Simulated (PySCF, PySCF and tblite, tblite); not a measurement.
# C₉H₁₀: conformers and averaged spectra, part 2 of 2

PySCF and tblite. Atoms count from 0.

## 8. Shieldings, conformer 1: LDA/pcSseg-1

What the job is given:

```
{"job": {"xc": "LDA", "basis": "pcSseg-1", "grid": 1, "kind": "nmr", "pop": false}, "charge": 0, "multiplicity": 1}
C      1.986291    -1.463563     0.554153
C      1.460050    -0.288138     0.174108
C      2.341116     0.898698    -0.095960
C     -0.004732    -0.104465     0.021282
C     -0.595940     1.158491     0.181888
C     -1.972952     1.331027     0.057585
C     -2.792643     0.246189    -0.245109
C     -2.219633    -1.012942    -0.427281
C     -0.845467    -1.183526    -0.299686
H      1.362156    -2.324445     0.805287
H      3.068019    -1.591601     0.645220
H      2.119109     1.346972    -1.077970
H      2.192128     1.690010     0.657665
H      3.402614     0.615932    -0.071284
H      0.026120     2.022527     0.423447
H     -2.407474     2.323921     0.198267
H     -3.871856     0.381516    -0.348928
H     -2.848932    -1.868922    -0.683870
H     -0.407781    -2.168429    -0.476275
```

The log of the run:

```text
final grid: 71344 points
cycle   1  E = -345.5686981676  dE =  9.417e-01  |g| = 6.436e-01  |ddm| = 4.355e+00
cycle   2  E = -345.4565568317  dE =  1.121e-01  |g| = 9.100e-01  |ddm| = 1.687e+00
cycle   3  E = -345.6859143544  dE = -2.294e-01  |g| = 4.372e-02  |ddm| = 1.091e+00
cycle   4  E = -345.6860983651  dE = -1.840e-04  |g| = 3.247e-02  |ddm| = 9.379e-02
cycle   5  E = -345.6863526044  dE = -2.542e-04  |g| = 1.524e-02  |ddm| = 4.734e-02
cycle   6  E = -345.6864148633  dE = -6.226e-05  |g| = 3.613e-03  |ddm| = 1.576e-02
cycle   7  E = -345.6864177567  dE = -2.893e-06  |g| = 1.134e-03  |ddm| = 3.698e-03
cycle   8  E = -345.6864180339  dE = -2.771e-07  |g| = 5.825e-04  |ddm| = 1.854e-03
cycle   9  E = -345.6864181265  dE = -9.263e-08  |g| = 1.088e-04  |ddm| = 6.265e-04
cycle  10  E = -345.6864181290  dE = -2.511e-09  |g| = 4.987e-05  |ddm| = 1.403e-04
cycle  11  E = -345.6864181296  dE = -5.405e-10  |g| = 2.279e-05  |ddm| = 7.321e-05
converged SCF energy = -345.6864181296

GIAO shielding tensors (ppm)
atom      isotropic    diamagn.    paramagn.     s11        s22        s33       span
  0 C       57.457     254.446    -196.988    -35.869     65.600    142.640    178.509
  1 C       23.082     258.615    -235.533    -94.581     16.735    147.092    241.674
  2 C      156.523     248.625     -92.102    139.101    149.974    180.494     41.393
  3 C       30.507     259.221    -228.713    -61.588     -9.447    162.557    224.145
  4 C       47.879     254.101    -206.222    -54.506     29.028    169.116    223.623
  5 C       43.880     254.137    -210.257    -67.549     29.157    170.032    237.581
  6 C       44.253     255.300    -211.047    -66.590     28.434    170.914    237.504
  7 C       43.882     254.728    -210.845    -67.008     29.067    169.588    236.596
  8 C       46.800     253.673    -206.873    -56.193     32.130    164.463    220.656
  9 H       25.078      32.625      -7.546     21.766     23.885     29.584      7.819
 10 H       25.382      29.229      -3.847     23.481     23.680     28.983      5.502
 11 H       28.874      29.462      -0.589     25.349     27.622     33.649      8.300
 12 H       28.217      29.186      -0.969     23.521     27.617     33.513      9.992
 13 H       28.795      27.969       0.826     24.598     28.094     33.692      9.094
 14 H       23.461      33.550     -10.089     19.075     22.150     29.157     10.082
 15 H       23.396      29.262      -5.867     20.111     23.598     26.477      6.365
 16 H       23.462      28.388      -4.926     20.448     23.807     26.130      5.682
 17 H       23.406      29.160      -5.755     20.085     23.701     26.432      6.347
 18 H       23.133      33.635     -10.503     19.105     22.315     27.978      8.873
```

It took 23 s on 1 thread of Arm Neoverse V2, shared host; peak memory 1.1 GiB.

Key values: HOMO -5.83 eV, LUMO -1.99 eV; dipole 0.39 D.

## 9. Single-point energy, conformer 1: M06-2X/pcseg-1

Changed since step 8:

```diff
@@ -1,2 +1,2 @@
-{"job": {"xc": "LDA", "basis": "pcSseg-1", "grid": 1, "kind": "nmr", "pop": false}, "charge": 0, "multiplicity": 1}
+{"job": {"xc": "M06-2X", "basis": "pcseg-1", "kind": "sp"}, "charge": 0, "multiplicity": 1}
 C      1.986291    -1.463563     0.554153
```

The log of the run:

```text
coarse grid: 71344 points
cycle   1  E = -348.7047303615  dE =  1.790e+00  |g| = 2.825e-01  |ddm| = 4.682e+00
cycle   2  E = -348.7252432712  dE = -2.051e-02  |g| = 1.669e-01  |ddm| = 6.187e-01
cycle   3  E = -348.7315773647  dE = -6.334e-03  |g| = 6.369e-02  |ddm| = 2.161e-01
cycle   4  E = -348.7323519903  dE = -7.746e-04  |g| = 3.316e-02  |ddm| = 1.033e-01
cycle   5  E = -348.7326481181  dE = -2.961e-04  |g| = 2.188e-03  |ddm| = 4.101e-02
cycle   6  E = -348.7326488324  dE = -7.143e-07  |g| = 1.672e-03  |ddm| = 4.544e-03
final grid: 154592 points
cycle   7  E = -348.7329053118  dE = -4.207e-06  |g| = 2.508e-03  |ddm| = 1.228e-02
cycle   8  E = -348.7329044475  dE =  8.643e-07  |g| = 3.107e-03  |ddm| = 6.073e-03
cycle   9  E = -348.7329070727  dE = -2.625e-06  |g| = 2.666e-04  |ddm| = 3.343e-03
cycle  10  E = -348.7329070910  dE = -1.832e-08  |g| = 8.939e-05  |ddm| = 4.215e-04
cycle  11  E = -348.7329070928  dE = -1.753e-09  |g| = 4.609e-05  |ddm| = 1.649e-04
cycle  12  E = -348.7329070933  dE = -5.573e-10  |g| = 4.781e-06  |ddm| = 4.967e-05
converged SCF energy = -348.7329070933
```

It took 14 s on 1 thread of Arm Neoverse V2, shared host; peak memory 0.85 GiB.

In short: HOMO -7.66 eV, LUMO -0.13 eV; dipole 0.32 D.

## 10. Averages: properties at LDA/pcSseg-1

What the job is given:

```
{"job": {"study": "conf", "smiles": "C=C(C)c1ccccc1", "search": {"seed": 373, "n_embed": 90, "ff_keep": 14, "window": 3.0, "nmax": 8, "temps": [200, 250, 298.15, 350, 400], "t_ref": 298.15, "order": 0.0005, "geom": true}, "level": {"nmr": {"xc": "LDA", "basis": "pcSseg-1", "grid": 1}, "sp": {"xc": "M06-2X", "basis": "pcseg-1"}, "change": "LDA/pcSseg-1; energies M06-2X/pcseg-1; grid level 1", "top": 4}, "kind": "conf"}, "charge": 0, "multiplicity": 1}
C      1.986291    -1.463563     0.554153
C      1.460050    -0.288138     0.174108
C      2.341116     0.898698    -0.095960
C     -0.004732    -0.104465     0.021282
C     -0.595940     1.158491     0.181888
C     -1.972952     1.331027     0.057585
C     -2.792643     0.246189    -0.245109
C     -2.219633    -1.012942    -0.427281
C     -0.845467    -1.183526    -0.299686
H      1.362156    -2.324445     0.805287
H      3.068019    -1.591601     0.645220
H      2.119109     1.346972    -1.077970
H      2.192128     1.690010     0.657665
H      3.402614     0.615932    -0.071284
H      0.026120     2.022527     0.423447
H     -2.407474     2.323921     0.198267
H     -3.871856     0.381516    -0.348928
H     -2.848932    -1.868922    -0.683870
H     -0.407781    -2.168429    -0.476275
```

The log of the run:

```text
conformer  sym    E(xTB)   E(DFT)   G(298.15 K)  weight  dipole/D
    1     C1      0.000    0.000    0.000   1.0000    0.321

mean shielding (ppm) by class
class atoms           200 K      250 K   298.15 K      350 K      400 K
  0 C  0             57.457     57.457     57.457     57.457     57.457
  1 C  1             23.082     23.082     23.082     23.082     23.082
  2 C  2            156.523    156.523    156.523    156.523    156.523
  3 C  3             30.508     30.508     30.508     30.508     30.508
  4 C  4,8            47.34      47.34      47.34      47.34      47.34
  5 C  5,7           43.881     43.881     43.881     43.881     43.881
  6 C  6             44.253     44.253     44.253     44.253     44.253
  7 H  9             25.078     25.078     25.078     25.078     25.078
  8 H  10            25.382     25.382     25.382     25.382     25.382
  9 H  11,12,13      28.628     28.628     28.628     28.628     28.628
 10 H  14,18         23.297     23.297     23.297     23.297     23.297
 11 H  15,17         23.401     23.401     23.401     23.401     23.401
 12 H  16            23.462     23.462     23.462     23.462     23.462
```

It took 37 s on 1 thread of Arm Neoverse V2, shared host. This counts the runs that the step sums up.

Against the first level, at 298 K (shifts, ppm; largest changes first):

```
   atoms  WP04/pcSseg-1 in chloroform  LDA/pcSseg-1  change
      C1                        153.0         157.6    +4.6
      C0                        119.6         123.3    +3.7
  C5, C7                        134.0         136.8    +2.8
      C6                        133.7         136.5    +2.8
      C3                        147.5         150.2    +2.7
  C4, C8                        131.7         133.4    +1.7
      C2                         24.9          24.2    -0.7
      H9                         5.51          5.75   +0.24
     H10                         5.21          5.45   +0.24
H15, H17                         7.23          7.43   +0.20
```

Weights: from PBE0/def2-SVPD in chloroform energies 1: 100 %; from M06-2X/pcseg-1 energies 1: 100 % (with a dispersion term where the level has one and the same thermal terms, so they don't follow from the SCF energies alone). Times: 90 s and 37 s.

## 11. Summary of results

The summary covers parts 1 to 2.

| quantity | value |
| --- | --- |
| conformers | 1; the first in weight is no. 1 (C1), 100 % at 298 K |
| root-mean-square dipole | 0.43 D |
| averaged 13C shifts (WP04/pcSseg-1 in chloroform) | 153.0, 147.5, 134.0, 133.7, 131.7, 119.6, 24.9 ppm |
| averaged 1H shifts (WP04/pcSseg-1 in chloroform) | 7.34, 7.23, 7.18, 5.51, 5.21, 2.16 ppm |

In words: The search found one conformer in the window, so the averages are its own values. Between WP04/pcSseg-1 in chloroform and LDA/pcSseg-1, C1 changes most, by 4.6 ppm.
